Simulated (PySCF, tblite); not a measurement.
**C₅H₄BrO radical: geometry, infrared bands and EPR parameters**

Aim: predict the infrared bands and EPR parameters of C₅H₄BrO radical (`C=[C]/C=C(\Br)C=O`).

Computed with tblite 0.8.0 and PySCF 2.14.0, with density-fitted response routines of our own, on a single molecule in the gas phase. Atoms are numbered from 0 throughout.

## Step 1: Starting geometry

11 atoms, charge 0, multiplicity 2; geometry from: force field or distance geometry start.

Bonds of the start (Å): C0–C1 1.33, C1–C2 1.49, C2–C3 1.32, C3–Br4 1.90, C3–C5 1.46, C5–O6 1.26, C0–H7 1.08, C0–H8 1.09, C2–H9 1.08, C5–H10 1.09.

## Step 2: Relaxing the molecule with GFN2-xTB

Job settings and geometry (Å):

```
{"job": {"kind": "relax", "xc": "GFN2-xTB", "basis": "xTB"}, "charge": 0, "multiplicity": 2}
C     -2.438700    -0.183100     0.260100
C     -1.404100     0.645200     0.143900
C     -0.113700    -0.089700     0.014200
C      1.003900     0.606300    -0.114600
Br     1.026400     2.508500    -0.087600
C      2.234200    -0.168900    -0.247300
O      2.243100    -1.427100    -0.257600
H     -2.216700    -1.234700     0.233600
H     -3.451400     0.193100     0.373700
H     -0.080300    -1.167600     0.002600
H      3.202800     0.320800    -0.347200
```

Launch:

```sh
$ OMP_NUM_THREADS=1 python probes_run.py task.json out
```

The driver reads the jobs from task.json and runs them one after another.

Standard output:

```text
step      E/eV     max force
  0    -563.07582    3.719
  1    -563.35382    3.427
  2    -563.46635    1.092
  3    -563.51474    0.729
  4    -563.57410    0.897
  5    -563.60115    0.784
  6    -563.65145    0.603
  7    -563.69379    0.555
  8    -563.73204    0.530
  9    -563.75879    0.501
 10    -563.77264    0.328
 11    -563.77844    0.211
 12    -563.78359    0.235
 13    -563.78862    0.229
 14    -563.79359    0.175
 15    -563.79835    0.167
 16    -563.80219    0.218
 17    -563.80517    0.205
 18    -563.80858    0.210
 19    -563.81420    0.243
 20    -563.82426    0.278
 21    -563.84497    0.478
 22    -563.87035    1.376
 23    -563.91900    1.450
 24    -564.01813    1.411
 25    -564.03566    1.836
 26    -564.08820    1.363
 27    -564.17750    0.779
 28    -564.23840    0.746
 29    -564.33336    1.206
 30    -564.38370    0.927
 31    -564.46193    0.789
 32    -564.59246    1.027
 33    -564.68743    1.392
 34    -564.75431    0.915
 35    -564.79500    0.725
 36    -564.81872    0.690
 37    -564.85109    0.451
 38    -564.89611    0.536
 39    -564.90776    0.346
 40    -564.92045    0.253
 41    -564.92841    0.235
 42    -564.93775    0.220
 43    -564.94422    0.314
 44    -564.94900    0.185
 45    -564.95405    0.205
 46    -564.96053    0.186
 47    -564.96667    0.234
 48    -564.96958    0.163
 49    -564.97119    0.118
 50    -564.97251    0.125
 51    -564.97454    0.153
 52    -564.97703    0.207
 53    -564.97926    0.174
 54    -564.98061    0.099
 55    -564.98149    0.080
 56    -564.98224    0.079
 57    -564.98286    0.094
 58    -564.98339    0.095
 59    -564.98392    0.096
 60    -564.98452    0.094
 61    -564.98514    0.073
 62    -564.98564    0.061
 63    -564.98600    0.059
 64    -564.98633    0.083
 65    -564.98666    0.083
 66    -564.98695    0.046
 67    -564.98713    0.032
 68    -564.98725    0.037
 69    -564.98737    0.042
 70    -564.98749    0.053
 71    -564.98764    0.050
 72    -564.98782    0.038
 73    -564.98800    0.039
 74    -564.98819    0.039
 75    -564.98840    0.062
 76    -564.98862    0.056
 77    -564.98881    0.044
 78    -564.98891    0.022
 79    -564.98897    0.023
 80    -564.98904    0.025
 81    -564.98916    0.042
 82    -564.98936    0.051
 83    -564.98955    0.038
 84    -564.98965    0.024
 85    -564.98969    0.020
 86    -564.98972    0.017
 87    -564.98975    0.019
 88    -564.98979    0.015
 89    -564.98981    0.015
 90    -564.98984    0.015
 91    -564.98987    0.017
 92    -564.98991    0.016
 93    -564.98994    0.011
 94    -564.98995    0.008
```

Relaxation path: (not every step is listed)

```
step  energy from step 0 (eV)  largest force (eV/Å)
   0                   0.0000                3.7187
   1                  -0.2780                3.4267
   2                  -0.3905                1.0922
   3                  -0.4389                0.7289
   4                  -0.4983                0.8973
   5                  -0.5253                0.7837
   6                  -0.5756                0.6031
   7                  -0.6180                0.5546
   8                  -0.6562                0.5302
  16                  -0.7264                0.2179
  24                  -0.9423                1.4110
  32                  -1.5166                1.0265
  40                  -1.8446                0.2534
  48                  -1.8938                0.1627
  56                  -1.9064                0.0794
  64                  -1.9105                0.0825
  72                  -1.9120                0.0383
  80                  -1.9132                0.0254
  88                  -1.9140                0.0146
  89                  -1.9140                0.0153
  90                  -1.9140                0.0152
  91                  -1.9140                0.0168
  92                  -1.9141                0.0163
  93                  -1.9141                0.0112
  94                  -1.9141                0.0079
```

Distances of close pairs at the start and the end, largest changes first:

```
  bond  before (Å)  after (Å)  change (Å)
 C1–C2       1.491      1.326      -0.165
 C2–C3       1.323      1.408      +0.085
 C0–C1       1.330      1.285      -0.045
 C5–O6       1.258      1.217      -0.041
 C3–C5       1.460      1.434      -0.026
C3–Br4       1.903      1.880      -0.022
C5–H10       1.090      1.104      +0.014
 C2–H9       1.078      1.085      +0.007
```

The final coordinates are the input of the step that follows.

## Step 3: Infrared spectrum with GFN2-xTB

Job settings and geometry (Å):

```
{"job": {"kind": "ir", "xc": "GFN2-xTB", "basis": "xTB"}, "charge": 0, "multiplicity": 2}
C     -2.557914    -0.024193     0.294399
C     -1.321352    -0.299748     0.078592
C     -0.039232    -0.557205    -0.139496
C      1.011998     0.372633    -0.027059
Br     0.662990     2.152669     0.467630
C      2.374784     0.007249    -0.282099
O      2.721694    -1.112288    -0.609214
H     -3.007784    -0.128818     1.270635
H     -3.216442     0.318249    -0.490042
H      0.274610    -1.554311    -0.430506
H      3.102073     0.828434    -0.158804
```

Standard output:

```text
mode    cm-1     km/mol
  1      85.3      0.18
  2      99.5      0.36
  3     178.8     16.04
  4     189.9     10.32
  5     270.8      0.23
  6     301.1      2.17
  7     308.0      2.61
  8     378.2     13.32
  9     493.1      0.09
 10     559.1      7.86
 11     716.7     18.83
 12     844.9     20.12
 13     848.7     49.04
 14     886.4      0.04
 15     908.9      2.09
 16    1049.2     20.19
 17    1133.1     35.01
 18    1212.8     56.91
 19    1324.7     11.74
 20    1368.6      8.70
 21    1411.7     49.24
 22    1646.8    326.15
 23    2010.8    289.31
 24    2805.9     88.57
 25    3023.4      1.44
 26    3051.0      0.00
 27    3052.8      0.20
```

Which atoms move in the most intense modes:

```
cm⁻¹  km/mol                               atoms
 849    49.0           H7 38 %, H8 38 %, C0 21 %
1049    20.2  C3 30 %, C2 28 %, H9 16 %, C0 10 %
1133    35.0           H9 37 %, C3 27 %, C2 11 %
1213    56.9  H9 33 %, C3 23 %, C2 15 %, C5 12 %
1412    49.2  C2 38 %, C3 19 %, C0 14 %, H7 10 %
1647   326.1                    C5 59 %, O6 39 %
2011   289.3                    C1 68 %, C0 21 %
2806    88.6                            H10 94 %
```

## Step 4: EPR parameters: B3LYP/def2-TZVP-core+pcH-1

Settings changed since step 3:

```diff
@@ -1,2 +1,2 @@
-{"job": {"kind": "ir", "xc": "GFN2-xTB", "basis": "xTB"}, "charge": 0, "multiplicity": 2}
+{"job": {"kind": "epr", "basis": "pcH-1"}, "charge": 0, "multiplicity": 2}
 C     -2.557914    -0.024193     0.294399
```

With the program's defaults for keys left out, this is: UKS B3LYP, def2-TZVP-core on Br, pcH-1 on C H O, non-relativistic, mean-field spin-orbit, GIAO.

Standard output:

```text
UKS, coarse grid
  cycle   1  E = -2842.09640414  |g| = 1.68e+00
  cycle   2  E = -2840.17450619  |g| = 2.05e+00
  cycle   3  E = -2841.49282456  |g| = 1.37e+00
  cycle   4  E = -2842.22936603  |g| = 3.19e-01
  cycle   5  E = -2842.24541825  |g| = 2.57e-01
  cycle   6  E = -2842.28002734  |g| = 5.64e-02
  cycle   7  E = -2842.28140554  |g| = 3.22e-02
  cycle   8  E = -2842.28200381  |g| = 8.47e-03
  cycle   9  E = -2842.28210263  |g| = 6.51e-03
  cycle  10  E = -2842.28213642  |g| = 3.00e-03
  cycle  11  E = -2842.28214288  |g| = 1.44e-03
  cycle  12  E = -2842.28214434  |g| = 4.85e-04
UKS, final grid
  cycle   1  E = -2842.28214625  |g| = 4.60e-04
  cycle   2  E = -2842.28214626  |g| = 6.16e-04
  cycle   3  E = -2842.28214644  |g| = 1.33e-04
  cycle   4  E = -2842.28214646  |g| = 1.30e-04
  cycle   5  E = -2842.28214648  |g| = 4.49e-05
  cycle   6  E = -2842.28214648  |g| = 3.29e-05
  cycle   7  E = -2842.28214648  |g| = 1.05e-05
E = -2842.28214648 Eh   <S^2> = 0.7710 (exact 0.7500)
g shifts (ppm)      1          2          3
  rmc          -201       -201       -201
  gc            -17         40         41
  oz_so       -1994      17768      20852
  total       -2212      17610      20696
hyperfine (MHz)  atom isotope    a_iso     a_fc   dipolar eigenvalues
    0   13C     -26.58     -26.58     -7.02      2.27      4.74
    1   13C      31.95      31.98    -34.97    -26.09     61.05
    2   13C     -36.01     -36.15    -18.30      6.72     11.58
    3   13C      62.84      60.92    -46.85    -45.42     92.28
    4  79Br       7.63      10.18    -99.35    -57.40    156.75
    5   13C     -26.27     -26.24     -6.64      0.78      5.86
    6   17O     -16.26     -16.31    -73.49     36.53     36.97
    7    1H      77.52      77.51     -2.33     -1.64      3.97
    8    1H      77.51      77.50     -2.32     -1.64      3.96
    9    1H      10.56      10.53     -4.82     -1.20      6.01
   10    1H      -2.21      -2.26     -3.92     -2.17      6.09
```

Run time: 2.4 min. Hardware: 1 thread of Arm Neoverse V1, shared host; peak memory 1.1 GiB.

Principal g values 2.00011, 2.01993, 2.02302; g(iso) = 2.01435, against 2.00232 for a free electron.

Mean a(iso) over the nuclei that a row names, and the largest dipolar term of the row (other rows stand at the frozen geometry):

```
nuclei  isotope  a(iso) (MHz)  a(iso) (G, at g = 2.0023)  largest dipolar term (MHz)
H7, H8       1H          77.5                       27.7                         4.0
    C3      13C          62.8                       22.4                        92.3
    C2      13C         -36.0                      -12.9                       -18.3
    C1      13C          31.9                       11.4                        61.1
    C0      13C         -26.6                       -9.5                        -7.0
    C5      13C         -26.3                       -9.4                        -6.6
    O6      17O         -16.3                       -5.8                       -73.5
    H9       1H          10.6                        3.8                         6.0
   Br4     79Br           7.6                        2.7                       156.8
   H10       1H          -2.2                       -0.8                         6.1
```

Mulliken spin populations:

```
atom  value (e)
  C0      -0.07
  C1       0.40
  C2      -0.17
  C3       0.54
 Br4       0.06
  C5      -0.07
  O6       0.23
  H7       0.03
  H8       0.03
  H9       0.01
 H10       0.00
```

In first order the couplings over 0.8 MHz of 1H, 79Br give 48 distinct lines over 68.0 G, if the averaged nuclei exchange fast; the same motion can average rows kept apart here too.

Orbitals, density, ELF and potential are computed afterwards from the orbital file.

ELF in a plane through or near 9 of the atoms.

Ten even steps from '0' (0.00) to '9' (1.00):
```
0000000000000000000000000000
0000000000000000000000000000
0000000002332210000000000000
0000000036776554100000000000
0000000058842388500000000000
0000000038734478500000000000
0000586203623277101211000000
0003999920477651025532100000
0003999975624400488655200000
0000279827763735588116410000
0000014544648318348215410000
0001467784115128549865310000
0002687577129983357764200000
0001578898139993025653100000
0000124554019981000110000000
0000000110004630000000000000
0000000000000000000000000000
0000000000000000000000000000
0000000000000000000000000000
0000000000000000000000000000
```
The map spans 11.5 Å across and 9.6 Å up, centred on the molecule. Atoms in the plane (x, y in Å): C0 (2.6, 0.0), C1 (1.3, -0.3), C2 (0.0, -0.6), C3 (-1.0, 0.4), Br4 (-0.6, 2.2), C5 (-2.4, 0.0), O6 (-2.8, -1.2), H9 (-0.3, -1.6), H10 (-3.1, 0.8).

log10 of the density (e/Å³) in the same plane.

Values, 10 rows by 14 columns:
```
-4.0 -4.0 -4.0 -4.0 -3.7 -3.2 -3.1 -3.4 -3.9 -4.0 -4.0 -4.0 -4.0 -4.0
-4.0 -4.0 -4.0 -3.3 -2.4 -1.6 -1.3 -1.7 -2.5 -3.6 -4.0 -4.0 -4.0 -4.0
-4.0 -4.0 -3.4 -2.5 -1.5 -0.3  0.5 -0.3 -1.5 -2.7 -3.5 -3.9 -4.0 -4.0
-4.0 -3.2 -2.0 -1.3 -1.3 -0.2  1.1 -0.2 -1.3 -1.8 -1.9 -2.3 -3.2 -4.0
-4.0 -2.8 -1.2  0.3 -0.1  0.1  0.1 -0.8 -0.7 -0.3 -0.3 -0.9 -2.2 -3.7
-4.0 -3.1 -1.5 -0.1  0.9 -0.1  0.2  0.4  1.0  0.4  0.2 -0.6 -2.1 -3.5
-4.0 -2.9 -1.0  0.7  0.7 -0.9 -0.1  0.0 -0.6 -0.8 -1.1 -1.7 -2.7 -4.0
-4.0 -3.9 -2.0 -1.1 -1.0 -1.7 -1.2 -1.2 -2.1 -2.2 -2.5 -3.0 -4.0 -4.0
-4.0 -4.0 -4.0 -3.4 -3.2 -3.4 -3.1 -3.1 -3.7 -4.0 -4.0 -4.0 -4.0 -4.0
-4.0 -4.0 -4.0 -4.0 -4.0 -4.0 -4.0 -4.0 -4.0 -4.0 -4.0 -4.0 -4.0 -4.0
```
The map spans 11.5 Å across and 9.6 Å up, centred on the molecule. Atoms in the plane (x, y in Å): C0 (2.6, 0.0), C1 (1.3, -0.3), C2 (0.0, -0.6), C3 (-1.0, 0.4), Br4 (-0.6, 2.2), C5 (-2.4, 0.0), O6 (-2.8, -1.2), H9 (-0.3, -1.6), H10 (-3.1, 0.8).

On the surface of density 0.002 e/bohr³ the electrostatic potential runs from -1.56 V near O6 to 1.29 V near H8.

The spin density lies nearest to C3 32 %; C1 23 %; O6 16 %; Br4 8 %.

## Step 5: Summary of results

| quantity | value |
| --- | --- |
| strongest single infrared mode (GFN2-xTB) | 1647 cm⁻¹, 326 km/mol |
| zero-point energy (GFN2-xTB) | 43.1 kcal/mol |
| g(iso) (B3LYP) | 2.01435 |
| ⟨S²⟩ | 0.771 (exact 0.75) |
| largest a(iso) (averaged by class) | 1H on H7, H8, 77.5 MHz |
| potential on the surface of density 0.002 e/bohr³, 1st and 99th percentile | -1.56 V and 1.29 V |

**Reading.** The optimisation took 94 steps and gained 1.914 eV; among the close pairs (by a distance rule), C1–C2 changed most, from 1.491 to 1.326 Å. No mode is imaginary among the 27: a minimum at this level. The strongest single mode, at 1647 cm⁻¹, moves mainly C5 and O6. GFN2-xTB is a fitted tight-binding method: band positions and strengths are rough. Its intensities can rank the bands wrongly. The largest spin populations lie on C3 (0.54 e), C1 (0.40 e). The isotropic g lies 12.0 ppt above the free-electron value. The hyperfine terms hold no scalar relativity, which the heavier nuclei need. These values are for one conformer; the search (at its own cheap level) found 2 more, at 0.00, 1.94 kcal/mol (those within 0.05 may be mirror or relabelled copies), and measured spectra average over such forms.
